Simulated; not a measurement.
# InHg2F4: what a guessed cell relaxes into

The task: take a trial cell of InHg2F4 to zero force and stress.

Computed with an electronic-structure code (DFT PBE+D3(BJ), scalar-relativistic, plane waves, PAW, unless a step's input says otherwise).

## Step 1: The system as given

It takes space group P4/mmm (No. 123, tetragonal). The conventional cell has a = 2.887 Å, b = 2.887 Å, c = 12.360 Å, α = 90.00°, β = 90.00°, γ = 90.00°. In (site symmetry 4/mmm) has 8 F at 2.32 Å in its first shell of neighbours. Hg (site symmetry 4mm) is surrounded by 2 F at 1.91 Å. F (site symmetry 4mm) has 1 Hg at 1.91 Å and 4 In at 2.32 Å in its first shell of neighbours. F (site symmetry 4mm) has 1 Hg at 1.91 Å in its first shell of neighbours.

As a file:

```cif
data_structure
_symmetry_space_group_name_H-M 'P 1'
_symmetry_Int_Tables_number 1
_cell_length_a 2.8875
_cell_length_b 2.8875
_cell_length_c 12.3603
_cell_angle_alpha 90.000
_cell_angle_beta 90.000
_cell_angle_gamma 90.000
_cell_volume 103.05
loop_
_atom_site_label
_atom_site_type_symbol
_atom_site_fract_x
_atom_site_fract_y
_atom_site_fract_z
_atom_site_occupancy
In1 In 0.50000 0.50000 0.00000 1
Hg1 Hg 0.00000 0.00000 0.75647 1
Hg2 Hg 0.00000 0.00000 0.24353 1
F1 F 0.00000 0.00000 0.91101 1
F2 F 0.00000 0.00000 0.60194 1
F3 F 0.00000 0.00000 0.39806 1
F4 F 0.00000 0.00000 0.08899 1
```

Recipe of the guess: In between sheets of the HgO2 type, stage 2 (P4/mmm, No. 123). Lengths come from tabulated atomic sizes and are only a guess.

## Step 2: The guess as it stands, on a coarse mesh

The input, input.yaml:

```yaml
crystal:
  lattice:
    - [2.88748377, 0.0, 0.0]
    - [0.0, 2.88748377, 0.0]
    - [0.0, 0.0, 12.36029465]
  atoms:
    - { symbol: In, position: [0.5, 0.5, 0.0] }
    - { symbol: Hg, position: [0.0, 0.0, 0.75647234] }
    - { symbol: Hg, position: [0.0, 0.0, 0.24352766] }
    - { symbol: F, position: [0.0, 0.0, 0.91100536] }
    - { symbol: F, position: [0.0, 0.0, 0.60193932] }
    - { symbol: F, position: [0.0, 0.0, 0.39806068] }
    - { symbol: F, position: [0.0, 0.0, 0.08899464] }
basis:
  ecutwfc: 420
kpoints:
  mp_grid: { grid: [6, 6, 2] }
hamiltonian:
  xc: pbe
  dispersion: d3bj
scf:
  occupations: { method: gaussian, width: 0.1 }
  lower_state_search: "off"
output:
  forces: true
  stress: true
  eigenvalues: true
```

Command:

```sh
$ dft run input.yaml --threads 1 --pin off --max-ram 2560MiB --backend cpu --events-out ev --progress --plain --runs-dir out
```

The program printed, shortened:

```text
Warning: RAYON_NUM_THREADS=1 ignored (pool sized by the plan → 1); use --threads N
[...]
Pseudopotentials: kind: paw
Pseudopotential: In, paw, valence charge 13, recommended cutoff 420 eV (normal), In.paw
Pseudopotential: Hg, paw, valence charge 20, recommended cutoff 420 eV (normal), Hg.paw
Pseudopotential: F, paw, valence charge 7, recommended cutoff 420 eV (normal), F.paw
Functional definition: PBE
[...]
Crystal: 7 atoms, lattice volume = 103.055 Å³
Basis set: ecut = 420 eV, 1989 PW (Γ), exchange–correlation on 40×40×180 points (8 copies of the dense FFT grid, shifted against one another)
Bands: 49, of which v1, the nominal top of the filled ones, is band 41 counted from 1 (40 counted from 0)
Symmetry: 16 space group operations
[...]
Free energy (F): -36449.680704 eV
[...]
E sigma→0 (E₀):  -36449.667940 eV
Entropy (-TS):   -0.025527 eV (-3.647 meV/atom)
Fermi energy:    11.344002 eV
[...]
--- Forces (eV/Å), atoms counted from 1 ---
  atom   1  In    -0.00000000    -0.00000000    -0.00000000
  atom   2  Hg    -0.00000000     0.00000000    -4.49100974
  atom   3  Hg     0.00000000     0.00000000     4.49100974
  atom   4  F      0.00000000     0.00000000     1.82574639
  atom   5  F      0.00000000     0.00000000    -1.42622186
  atom   6  F     -0.00000000     0.00000000     1.42622186
  atom   7  F      0.00000000     0.00000000    -1.82574639
[...]
--- Stress (GPa, compression-positive) ---
       31.211954      -0.000000      -0.000000
       -0.000000      31.211954       0.000000
       -0.000000       0.000000      58.208085
  P = ⅓ Tr σ = 40.2107 GPa (402.107 kbar)
--- Band table (eV; the first three rows and the last of 20) ---
[...]
```

Wall time 13 s (1 thread of Intel Xeon at 2.50GHz (Skylake/Cascade Lake), shared host); peak memory 0.42 GiB.

The probe gives pressure 40.2 GPa, largest force 4.49 eV/Å, gap on this mesh none (metal). A guess like this is first relaxed loosely on the coarse mesh.

## Step 3: Rough relaxation on the coarse mesh

input.yaml: that of step 2 with these lines changed.

```diff
@@ -27 +27,6 @@
   eigenvalues: true
+relax:
+  adjacent_minimum: "off"
+  f_tol: 0.04
+  max_steps: 70
+  cell: { stress_tol: 0.4 }
```

Command:

```sh
$ dft run input.yaml --threads 1 --pin off --max-ram 2560MiB --backend cpu --events-out ev --progress --plain --runs-dir out
```

The program printed:

```text
Warning: RAYON_NUM_THREADS=1 ignored (pool sized by the plan → 1); use --threads N
Engine: dft, x86_64-unknown-linux-gnu
[... 5 set-up lines as earlier in the session ...]
  parameter kappa = 0.804
  parameter beta = 0.06672455060314922
  exchange = pbe_x(kappa = kappa, mu = beta*pi^2/3)
  correlation = pbe_c(beta = beta)
Crystal: 7 atoms, lattice volume = 103.055 Å³
Basis set: ecut = 420 eV, 1989 PW (Γ), exchange–correlation on 40×40×180 points (8 copies of the dense FFT grid, shifted against one another)
Bands: 49, of which v1, the nominal top of the filled ones, is band 41 counted from 1 (40 counted from 0)
[... 1 set-up line as earlier in the session ...]
Space group: P4/mmm (ITA 123), of the structure as read, at distance tolerance 4.7e-5 Å
k-points: 20 of 72
Non-local potential: In, projectors of the file, l = 0: 2, l = 1: 2, l = 2: 2, l = 3: 2
Non-local potential: Hg, projectors of the file, l = 0: 3, l = 1: 2, l = 2: 2, l = 3: 1
Non-local potential: F, projectors of the file, l = 0: 2, l = 1: 2, l = 2: 1
PAW form: soft (Blöchl's): semilocal exchange-correlation on the pseudo side does not see the compensation charge
PAW one-centre angular grid: In, 590 points (default); XC on 64 Gauss nodes
PAW one-centre angular grid: Hg, 590 points (default); XC on 64 Gauss nodes
PAW one-centre angular grid: F, 110 points (default); XC on 64 Gauss nodes
Initial density: superposition of atomic densities (neutral atoms: chi_scale 0, normalization atom), corrected by the library's trained network
Initial wavefunctions: pseudopotential atomic-orbital guess
Functional: x = pbe(κ = 0.804, μ = 0.2195149727645171), c = pbe(β = 0.06672455060314922)
SCF iter   1: F=—  HF=-36449.923027 eV  |F-HF|=—  |Δ(HF+E_count)|=         —  Δρ=1.90e-2  dr2=2.24e0  ethr=1.77e-3  ⟨swp⟩=8.5  Hψ=4258  notcnv=0  defer=9
preconditioner: auto → LDOS  [metal: Δε(μ)=0.061 eV  Ē_g=15.485 eV  σ=0.100 eV  W_gap=0.34  n_scr=30 (ndim 8)  ℏωp=29.5 eV  f_vac=0.137  D(μ)=3.72/eV (n_scr^D=30)  β→1.0]
SCF iter   2: F=—  HF=-36449.689584 eV  |F-HF|=—  |Δ(HF+E_count)|=   2.33e-1  Δρ=1.29e-2  dr2=5.31e-1  ethr=1.77e-3  ⟨swp⟩=2.0  Hψ=1246  notcnv=0  defer=47
SCF iter   3: F=—  HF=-36449.686948 eV  |F-HF|=—  |Δ(HF+E_count)|=   2.64e-3  Δρ=6.19e-3  dr2=6.39e-2  ethr=6.55e-4  ⟨swp⟩=2.0  Hψ=1119  notcnv=0  defer=48
SCF iter   4: F=—  HF=-36449.681500 eV  |F-HF|=—  |Δ(HF+E_count)|=   5.45e-3  Δρ=3.86e-3  dr2=2.04e-2  ethr=7.89e-5  ⟨swp⟩=2.0  Hψ=1596  notcnv=0  defer=48
SCF iter   5: F=—  HF=-36449.680805 eV  |F-HF|=—  |Δ(HF+E_count)|=   6.95e-4  Δρ=1.63e-3  dr2=5.14e-3  ethr=2.52e-5  ⟨swp⟩=2.8  Hψ=1434  notcnv=0  defer=48
SCF iter   6: F=—  HF=-36449.680999 eV  |F-HF|=—  |Δ(HF+E_count)|=   1.94e-4  Δρ=9.38e-4  dr2=1.23e-3  ethr=6.34e-6  ⟨swp⟩=2.7  Hψ=1532  notcnv=0  defer=48
SCF iter   7: F=—  HF=-36449.680921 eV  |F-HF|=—  |Δ(HF+E_count)|=   7.71e-5  Δρ=3.28e-4  dr2=2.32e-4  ethr=1.52e-6  ⟨swp⟩=2.4  Hψ=1289  notcnv=0  defer=48
SCF iter   8: F=—  HF=-36449.680915 eV  |F-HF|=—  |Δ(HF+E_count)|=   6.35e-6  Δρ=1.35e-4  dr2=4.34e-5  ethr=2.87e-7  ⟨swp⟩=2.1  Hψ=1312  notcnv=0  defer=48
SCF iter   9: F=—  HF=-36449.680704 eV  |F-HF|=—  |Δ(HF+E_count)|=   2.11e-4  Δρ=5.94e-5  dr2=8.36e-6  ethr=5.36e-8  ⟨swp⟩=2.0  Hψ=1522  notcnv=0  defer=48
SCF iter  10: F=—  HF=-36449.680704 eV  |F-HF|=—  |Δ(HF+E_count)|=   9.43e-9  Δρ=2.54e-5  dr2=1.04e-6  ethr=1.03e-8  ⟨swp⟩=1.4  Hψ=998  notcnv=0  defer=48
SCF iter  11: F=—  HF=-36449.680704 eV  |F-HF|=—  |Δ(HF+E_count)|=   1.54e-8  Δρ=8.69e-6  dr2=1.41e-7  ethr=1.29e-9  ⟨swp⟩=2.0  Hψ=1494  notcnv=0  defer=48
SCF iter  12: F=-36449.680704 eV  HF=-36449.680704 eV  |F-HF|=5.47e-9  |Δ(HF+E_count)|=   1.36e-9  Δρ=3.09e-6  dr2=1.19e-8  ethr=1.23e-10  ⟨swp⟩=11.4  Hψ=4019  notcnv=0
SCF 1 converged in 12 iterations: F = -36449.680704 eV  dr2 = 1.19e-8
relax step   1: F+E_penalty+E_count = -36449.68070373 eV  Δ(F+E_penalty+E_count) = +0.000e0 eV  max|allowed force component| = 4.491e0 eV/Å  Δτ_max = 0.0000 Å  P = +40.211 GPa  Ω = 103.055 Å³  (12 SCF iters, dr2 threshold 1.00e-7 eV, accepted)
[... from here on, the SCF cycles and remarks between the steps are left out ...]
relax step   2: F+E_penalty+E_count = -36452.80121959 eV  Δ(F+E_penalty+E_count) = -3.121e0 eV  max|allowed force component| = 1.408e0 eV/Å  Δτ_max = 0.0961 Å  P = +16.679 GPa  Ω = 118.440 Å³  energy of the carried Pulay correction = -4.421e-2 eV  (11 SCF iters, dr2 threshold 7.00e-7 eV, accepted)
relax step   3: F+E_penalty+E_count = -36454.04748388 eV  Δ(F+E_penalty+E_count) = -1.246e0 eV  max|allowed force component| = 5.438e-1 eV/Å  Δτ_max = 0.1946 Å  P = +5.066 GPa  Ω = 126.739 Å³  energy of the carried Pulay correction = -6.563e-2 eV  (9 SCF iters, dr2 threshold 7.00e-7 eV, accepted)
relax step   4: F+E_penalty+E_count = -36454.23818726 eV  Δ(F+E_penalty+E_count) = -1.907e-1 eV  max|allowed force component| = 3.773e-1 eV/Å  Δτ_max = 0.1758 Å  P = -2.253 GPa  Ω = 133.303 Å³  energy of the carried Pulay correction = -8.151e-2 eV  (9 SCF iters, dr2 threshold 7.00e-7 eV, accepted)
relax step   5: F+E_penalty+E_count = -36454.18243877 eV  Δ(F+E_penalty+E_count) = +5.575e-2 eV  max|allowed force component| = 6.257e-1 eV/Å  Δτ_max = 0.1058 Å  P = +1.677 GPa  Ω = 129.135 Å³  energy of the carried Pulay correction = -7.152e-2 eV  (7 SCF iters, dr2 threshold 7.00e-7 eV, rejected (line search))
relax step   6: F+E_penalty+E_count = -36454.28626331 eV  Δ(F+E_penalty+E_count) = -4.808e-2 eV  max|allowed force component| = 1.964e-1 eV/Å  Δτ_max = 0.0280 Å  P = -0.089 GPa  Ω = 130.773 Å³  energy of the carried Pulay correction = -7.549e-2 eV  (10 SCF iters, accepted)
relax step   7: F+E_penalty+E_count = -36454.26850862 eV  Δ(F+E_penalty+E_count) = +1.775e-2 eV  max|allowed force component| = 6.762e-1 eV/Å  Δτ_max = 0.0188 Å  P = -0.866 GPa  Ω = 130.936 Å³  energy of the carried Pulay correction = -7.588e-2 eV  (8 SCF iters, dr2 threshold 7.00e-7 eV, rejected (line search))
relax step   8: F+E_penalty+E_count = -36454.29089636 eV  Δ(F+E_penalty+E_count) = -4.633e-3 eV  max|allowed force component| = 6.544e-2 eV/Å  Δτ_max = 0.0092 Å  P = -0.091 GPa  Ω = 130.636 Å³  energy of the carried Pulay correction = -7.516e-2 eV  (10 SCF iters, accepted)
relax step   9: F+E_penalty+E_count = -36454.29245686 eV  Δ(F+E_penalty+E_count) = -1.561e-3 eV  max|allowed force component| = 2.255e-2 eV/Å  Δτ_max = 0.0092 Å  P = +0.033 GPa  Ω = 130.540 Å³  energy of the carried Pulay correction = -7.493e-2 eV  (6 SCF iters, dr2 threshold 6.35e-7 eV, accepted)
relax step  10: F+E_penalty+E_count = -36454.62018685 eV  Δ(F+E_penalty+E_count) = -3.277e-1 eV  max|allowed force component| = 4.741e-2 eV/Å  Δτ_max = 0.0000 Å  P = +3.734 GPa  Ω = 130.540 Å³  stress off target by 4.31e0 GPa  SCF on the basis re-selected at this cell (its energy is not comparable with the rows above)  (8 SCF iters)
relax step  11: F+E_penalty+E_count = -36454.66838644 eV  Δ(F+E_penalty+E_count) = -4.820e-2 eV  max|allowed force component| = 2.467e-1 eV/Å  Δτ_max = 0.0157 Å  P = +2.134 GPa  Ω = 133.634 Å³  energy of the carried Pulay correction = -8.641e-3 eV  (7 SCF iters, dr2 threshold 7.00e-7 eV, accepted)
relax step  12: F+E_penalty+E_count = -36454.72408438 eV  Δ(F+E_penalty+E_count) = -5.570e-2 eV  max|allowed force component| = 1.332e-1 eV/Å  Δτ_max = 0.0167 Å  P = +0.773 GPa  Ω = 140.778 Å³  energy of the carried Pulay correction = -3.840e-2 eV  (9 SCF iters, dr2 threshold 7.00e-7 eV, accepted)
relax step  13: F+E_penalty+E_count = -36454.72554173 eV  Δ(F+E_penalty+E_count) = -1.457e-3 eV  max|allowed force component| = 1.068e-1 eV/Å  Δτ_max = 0.0324 Å  P = -0.187 GPa  Ω = 148.092 Å³  energy of the carried Pulay correction = -8.138e-2 eV  (10 SCF iters, dr2 threshold 7.00e-7 eV, accepted)
relax step  14: F+E_penalty+E_count = -36454.72343723 eV  Δ(F+E_penalty+E_count) = +2.105e-3 eV  max|allowed force component| = 1.104e-1 eV/Å  Δτ_max = 0.0225 Å  P = -0.057 GPa  Ω = 148.884 Å³  energy of the carried Pulay correction = -8.594e-2 eV  (7 SCF iters, dr2 threshold 7.00e-7 eV, accepted)
relax step  15: F+E_penalty+E_count = -36454.72935193 eV  Δ(F+E_penalty+E_count) = -5.915e-3 eV  max|allowed force component| = 4.986e-2 eV/Å  Δτ_max = 0.0072 Å  P = +0.108 GPa  Ω = 148.027 Å³  energy of the carried Pulay correction = -8.066e-2 eV  (7 SCF iters, dr2 threshold 7.00e-7 eV, accepted)
relax step  16: F+E_penalty+E_count = -36454.72612632 eV  Δ(F+E_penalty+E_count) = +3.226e-3 eV  max|allowed force component| = 9.037e-3 eV/Å  Δτ_max = 0.0027 Å  P = -0.008 GPa  Ω = 148.626 Å³  energy of the carried Pulay correction = -8.433e-2 eV  (8 SCF iters, dr2 threshold 1.55e-7 eV, accepted)
relax step  17: F+E_penalty+E_count = -36454.84234351 eV  Δ(F+E_penalty+E_count) = -1.162e-1 eV  max|allowed force component| = 1.338e-2 eV/Å  Δτ_max = 0.0000 Å  P = +0.667 GPa  Ω = 148.626 Å³  stress off target by 9.35e-1 GPa  SCF on the basis re-selected at this cell (its energy is not comparable with the rows above)  (9 SCF iters)
relax step  18: F+E_penalty+E_count = -36454.85036224 eV  Δ(F+E_penalty+E_count) = -8.019e-3 eV  max|allowed force component| = 7.099e-2 eV/Å  Δτ_max = 0.0213 Å  P = +0.401 GPa  Ω = 152.283 Å³  energy of the carried Pulay correction = -1.034e-2 eV  (9 SCF iters, dr2 threshold 7.00e-7 eV, accepted)
relax step  19: F+E_penalty+E_count = -36454.84320740 eV  Δ(F+E_penalty+E_count) = +7.155e-3 eV  max|allowed force component| = 3.161e-2 eV/Å  Δτ_max = 0.0226 Å  P = +0.002 GPa  Ω = 156.447 Å³  energy of the carried Pulay correction = -2.436e-2 eV  (9 SCF iters, dr2 threshold 5.43e-7 eV, accepted)
relax step  20: F+E_penalty+E_count = -36454.87286196 eV  Δ(F+E_penalty+E_count) = -2.965e-2 eV  max|allowed force component| = 3.012e-2 eV/Å  Δτ_max = 0.0000 Å  P = +0.114 GPa  Ω = 156.447 Å³  stress off target by 2.24e-1 GPa  SCF on the basis re-selected at this cell (its energy is not comparable with the rows above)  (7 SCF iters)
basis re-selected at this cell: Δ(F+E_penalty+E_count) = -2.965e-2 eV, ΔP = +0.111 GPa vs the last step (what re-selecting the basis moved, of the pressure what is left beyond the Pulay correction that the steps carried, after the strain that the cell walked since its last selection, with what the two solves' SCF thresholds leave and, on support functions, any second-order correction that the steps lacked; it is no measure of the basis error at this ecutwfc). This SCF's stress stands 2.24e-1 GPa from its target on what of the cell is left free (relax.cell.stress_tol is 4.00e-1 GPa) and its largest allowed force component is 3.01e-2 eV/Å (relax.f_tol is 4.00e-2 eV/Å): within both
SCF converged after 7 iterations
Free energy (F): -36454.872862 eV
Harris-Foulkes:  -36454.872862 eV  (|F-HF|=8.29e-10)
Internal energy: -36454.854055 eV  (E = F + TS)
E sigma→0 (E₀):  -36454.863458 eV
Entropy (-TS):   -0.018807 eV (-2.687 meV/atom)
Fermi energy:    5.122705 eV
--- Per-component energies (eV) ---
  E_band       = -1373.051260
  E_kinetic    = 2261.519511
  E_local      = -11384.027837  (includes V_loc(G=0)·N_el)
  E_nonlocal   = 806.868482
  E_hartree    = 4703.337132
  E_xc         = -971.512561
  E_vxc        = -1026.836372  (∫ρ·V_xc dr)
  E_paw        = -24837.428883  (= ΣΔE_a)
  E_vpaw       = -1437.259420  (= ΣTr[D̂ρ^β])
  E_aug_tail   = 0.009850  (compensation charges beyond the density's cutoff)
  E_ewald      = -7032.669841
  E_disp       = -0.949908  (pairwise vdW)
  E_smearing   = -0.018807  (= −TS)
  E_closure    = 0.000000  (closes the sum)
  Σ components = -36454.872862   (vs F -36454.872862, Δ=0.00e0)
--- Forces (eV/Å), atoms counted from 1 ---
  atom   1  In     0.00000000     0.00000000     0.00000000
  atom   2  Hg     0.00000000    -0.00000000    -0.03012112
  atom   3  Hg    -0.00000000     0.00000000     0.03012112
  atom   4  F     -0.00000000     0.00000000     0.00264357
  atom   5  F     -0.00000000     0.00000000     0.02918897
  atom   6  F      0.00000000    -0.00000000    -0.02918897
  atom   7  F      0.00000000    -0.00000000    -0.00264357
  max |Σ_I F_I| component: 1.30e-18 eV/Å
--- Stress (GPa, compression-positive) ---
        0.223543      -0.000000       0.000000
       -0.000000       0.223543       0.000000
        0.000000       0.000000      -0.106412
  P = ⅓ Tr σ = 0.1136 GPa (1.136 kbar)
--- Band table (eV; the first three rows and the last of 20) ---
  k-point 0: bands = ["-109.8824", "-109.8824", "-58.3730", "-58.3730", "-58.3275", "-58.3275", "-58.3275", "-58.3275", "-18.2580", "-18.1920", "-16.9665", "-16.6868", "-9.2593", "-9.1153", "-8.9631", "-8.9631", "-8.9215", "-3.1283", "-2.7271", "-2.3285", "-2.3285", "-1.7510", "-1.7510", "-1.7406", "-1.7406", "-1.6812", "-1.3520", "-1.3520", "-1.2587", "-0.7914", "0.7967", "0.8083", "0.8083", "0.9702", "0.9702", "1.2297", "2.7160", "2.7160", "2.9698", "2.9698", "4.9369", "4.9376", "7.4227", "9.9684", "11.4647", "13.2237", "13.2237", "13.5108", "14.7083"]
[... 3 lines left out ...]
--- Relaxed structure (17 steps of the walk, 15 accepted, 3 SCFs on fresh bases) ---
  F+E_penalty+E_count = -36454.87286196 eV   max|allowed force component| = 3.012e-2 eV/Å   (the final SCF, on the basis selected at the relaxed cell)
  cell:  # Å, volume = 156.4470 Å³
    - [3.3656715197307934, -2.009031301134174e-33, -2.637766257981967e-33]
    - [-3.432404031089013e-33, 3.3656715197307934, -2.4631020287890378e-33]
    - [-5.452250033320711e-33, -1.0543666823396654e-32, 13.81095932802648]
  atoms:
    - { symbol: In, position: [0.5000000000000001, 0.5000000000000001, 4.2103935021730426e-19] }
    - { symbol: Hg, position: [1.3616611655633289e-32, 3.0141211257013245e-34, 0.7290313065235856] }
    - { symbol: Hg, position: [1.6349715454609434e-32, 2.5190876486473876e-34, 0.2709686934764145] }
    - { symbol: F, position: [-1.4860151603562672e-32, 2.2637545920616796e-34, 0.8869277772099095] }
    - { symbol: F, position: [8.267903111589001e-33, -9.179335045942946e-34, 0.5847072175109077] }
    - { symbol: F, position: [9.904898323037256e-33, -9.158491531119625e-34, 0.4152927824890925] }
    - { symbol: F, position: [-1.5131118767945107e-32, 2.2637545920616745e-34, 0.11307222279009098] }
```

Wall time 6 min (1 thread of Intel Xeon at 2.50GHz (Skylake/Cascade Lake), shared host); peak memory 0.5 GiB.

The steps of the relaxation:

| step | energy from step 1 (eV/cell) | largest force component (eV/Å) | pressure (GPa) | volume (Å³) |
| --- | --- | --- | --- | --- |
| 1 | 0.0000 | 4.4910 | 40.21 | 103.05 |
| 2 | -3.1205 | 1.4077 | 16.68 | 118.44 |
| 3 | -4.3668 | 0.5438 | 5.07 | 126.74 |
| 4 | -4.5575 | 0.3773 | -2.25 | 133.30 |
| 5 | -4.5017 | 0.6257 | 1.68 | 129.13 |
| 6 | -4.6056 | 0.1965 | -0.09 | 130.77 |
| 7 | -4.5878 | 0.6762 | -0.87 | 130.94 |
| 8 | -4.6102 | 0.0654 | -0.09 | 130.64 |
| 9 | -4.6118 | 0.0226 | 0.03 | 130.54 |
| 10 | -4.9395 | 0.0474 | 3.73 | 130.54 |
| 11 | -4.9877 | 0.2467 | 2.13 | 133.63 |
| 12 | -5.0434 | 0.1332 | 0.77 | 140.78 |
| 13 | -5.0448 | 0.1068 | -0.19 | 148.09 |
| 14 | -5.0427 | 0.1104 | -0.06 | 148.88 |
| 15 | -5.0486 | 0.0499 | 0.11 | 148.03 |
| 16 | -5.0454 | 0.0090 | -0.01 | 148.63 |
| 17 | -5.1616 | 0.0134 | 0.67 | 148.63 |
| 18 | -5.1697 | 0.0710 | 0.40 | 152.28 |
| 19 | -5.1625 | 0.0316 | 0.00 | 156.45 |
| 20 | -5.1922 | 0.0301 | 0.11 | 156.45 |

Step 1 is the start. Steps 10, 17, 20 each repeat the geometry before them on a plane-wave basis chosen anew, so the energy can jump there without any move. Steps 5, 7 were tried and not accepted. The walk judges its steps with a correction for the finite basis (Pulay term) that this column leaves out, so accepted steps can climb here and lower ones be refused.

|  | before | after | change |
| --- | --- | --- | --- |
| a (Å) | 2.887 | 3.366 | +16.6 % |
| b (Å) | 2.887 | 3.366 | +16.6 % |
| c (Å) | 12.360 | 13.811 | +11.7 % |
| volume (Å³/atom) | 14.72 | 22.35 | +51.8 % |
| shortest distance (Å) | 1.910 | 1.993 | +4.4 % |
| space group (0.01 Å) | P4/mmm | P4/mmm | same |

The run keeps the 16 symmetry operations of the start, so it could not have lowered the symmetry.

(Continued in part 2 of 2.)
